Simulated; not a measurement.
This script for energies of removing a hydrogen of CH5AlSe2, SMILES [CH3][Al]([SeH])[SeH] with the program, Python API holds a mistake.

Script `bde.py`:
```python
'''Cost of removing each kind of hydrogen from CH5AlSe2, fragments frozen.'''

import dft as az
from ase import Atoms


def energy(molecule, charge=0, unpaired=0):
    calc = molecule.calculation().basis(gaussian='6-31G*').functional('pbe0')
    if charge:
        calc = calc.charge(charge)
    if unpaired:
        calc = calc.spin('collinear', total=unpaired)
    return calc.run(threads=1).report()['free_energy_ev']

def without(molecule, index):
    rest = az.Crystal.molecule()
    for i, site in enumerate(molecule.cartesian_sites):
        if i != index:
            rest = rest.atom(site.symbol, site.position_ang)
    return rest

atoms = Atoms(['C', 'Al', 'Se', 'Se', 'H', 'H', 'H', 'H', 'H'], positions=[
    (0.2065, 1.1151, -1.0061),
    (-0.158, -0.5726, -0.085),
    (1.6348, -2.0953, 0.2398),
    (-2.2742, -1.1065, 0.7197),
    (-0.4759, 1.2023, -1.9431),
    (-0.1007, 2.0135, -0.3395),
    (1.2527, 1.2369, -1.3049),
    (2.0318, -1.4109, 1.5912),
    (-2.0285, -0.4289, 2.1107),
])
geometry = az.Crystal.molecule_from_ase(atoms)

whole = energy(geometry, 0)
hydrogen = energy(az.Crystal.molecule().atom('H', (0, 0, 0)), 0, 1)
print(f'E(molecule) = {whole:.5f} eV, E(H) = {hydrogen:.5f} eV')
for index in [6, 8]:
    radical = energy(without(geometry, index), 0, 1)
    print(f'H{index}: homolysis {23.060548 * (radical + hydrogen - whole):.1f} kcal/mol')
    anion = energy(without(geometry, index), -1)
    print(f'H{index}: loss of a proton {23.060548 * (anion - whole):.1f} kcal/mol')
```

```console
$ python bde.py
Traceback (most recent call last):
  File "bde.py", line 35, in <module>
    whole = energy(geometry, 0)
  File "bde.py", line 13, in energy
    return calc.run(threads=1).report()['free_energy_ev']
           ~~~~~~~~~~~~~~~~~~~~~~~~~~^^
TypeError: 'dict' object is not callable
```

Why does it end like this?

The fault: report is a dict, not a method. The change:

```diff
--- before
+++ after
@@ -12,3 +12,3 @@
         calc = calc.spin('collinear', total=unpaired)
-    return calc.run(threads=1).report()['free_energy_ev']
+    return calc.run(threads=1).report['free_energy_ev']
```

The mended script runs so:

```console
$ python bde.py
E(molecule) = -138380.35876 eV, E(H) = -13.58146 eV
H6: homolysis 114.4 kcal/mol
H6: loss of a proton 406.3 kcal/mol
H8: homolysis 70.2 kcal/mol
H8: loss of a proton 322.8 kcal/mol
```

Total energies depend on the basis set; only differences at equal settings carry meaning. The geometry is a force-field or estimated start, not a minimum of this method, and the basis set is short of its limit. All parts are taken at fixed geometry, without zero-point energy. The spin-orbit lowering of heavy atoms is left out. Anions want diffuse functions, which this basis lacks. Timing: 34 s on 1 thread of AMD EPYC 9B14 (Zen 4), with other jobs on the host, peak memory 0.53 GiB.
